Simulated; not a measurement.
# MgAs+ (singlet): inputs that go wrong at distance As1–Mg2 = 2.245 Å

2 inputs are run for MgAs+ (singlet) as typed; the log has to tell whether the result can be used and what must change.

Method: the settings change from run to run; program: unnamed code, Gaussian basis.

## Step 1: What is computed

The geometry derives from a PBE0/def2-TZVP stationary point (not a proven minimum). One bond is set to the value named and the two fragments are kept rigid. No spin-orbit coupling is included. Outer-core shells of the metal stay frozen. The filled d shell of As counts as core when cores are frozen.

2 atoms, charge 1, spin multiplicity 1.

Atoms are counted from 1 here; the program's logs count them from 0.

Bond lengths: As1–Mg2 2.245 Å.

## Step 2: Input 1

The input, in.yaml:

```yaml
crystal:
  periodic: [false, false, false]
  atoms:
    - {symbol: As, position_ang: [0.000000, 0.000000, 0.000000]}
    - {symbol: Mg, position_ang: [0.000000, 0.000000, 2.245000]}
basis:
  gaussian: {orbitals: cc-pVDZ}
total_charge: 1
magnetization: {spin_polarized: false}
correlation: {method: ccsdt, electrons: valence}
nroots: 3
output: {forces: true}
```

On the command line:

```console
$ dft run in.yaml --threads 1 --pin off --events-out ev --progress --plain --max-ram 2393MiB
```

What it wrote:

```text
Error: YAML parse error: error: line 11 column 1: unknown field `nroots`, expected one of crystal, accuracy, basis, kpoints, hamiltonian, magnetization, projection, total_charge, correlation, batch, efield, external_charges, scf, relax, neb, saddle, md, ramp, phonons, dielectric, real_time, elastic, magnetic_configurations, gw, evaluate, workflow, output, checkpoint, execution
  --> <input>:11:1
   |
 9 | magnetization: {spin_polarized: false}
10 | correlation: {method: ccsdt, electrons: valence}
11 | nroots: 3
   | ^ unknown field `nroots`, expected one of crystal, accuracy, basis, kpoints, hamiltonian, magnetization, projection, total_charge, correlation, batch, efield, external_charges, scf, relax, neb, saddle, md, ramp, phonons, dielectric, real_time, elastic, magnetic_configurations, gw, evaluate, workflow, output, checkpoint, execution
12 | output: {forces: true}
   |
```

Run time: 0.03 s. Hardware: 1 thread of Intel Xeon Platinum 8488C, shared host.

Diagnosis: The run was refused. The input holds a key that the program doesn't read here. To mend it, remove it or spell it as the reference does.

## Step 3: Input 2

The input, in.yaml:

```yaml
crystal:
  periodic: [false, false, false]
  atoms:
    - {symbol: As, position_ang: [0.000000, 0.000000, 0.000000]}
    - {symbol: Mg, position_ang: [0.000000, 0.000000, 2.245000]}
basis:
  gaussian: {orbitals: cc-pVTZ-DK, fitting: {mean_field: def2-universal-jkfit}}
total_charge: 1
hamiltonian: {xc: pbe0}
correlation: {active_space: {window: {electrons: 2, orbitals: 2}}}
accuracy: high
scf: {omitted_lower_state_checks: [cluster_reference]}
```

Same command.

What it wrote:

```text
Error: invalid value for `correlation.active_space`: it starts from restricted Hartree–Fock orbitals; set hamiltonian.xc: hf without magnetization.spin_polarized
```

Wall time 0.03 s (1 thread of Intel Xeon Platinum 8488C, shared host).

Diagnosis: The run was refused. An active space is asked on a functional's orbitals. Fix: start from Hartree-Fock.

## Step 4: How the runs ended

| input | level | ended | cause | time |
| --- | --- | --- | --- | --- |
| 1 | CCSDT on RHF/cc-pVDZ | refused | the input holds a key that the program doesn't read here | 0.03 s |
| 2 | CASSCF(2,2)/cc-pVTZ-DK | refused | an active space is asked on a functional's orbitals | 0.03 s |

2 refused.
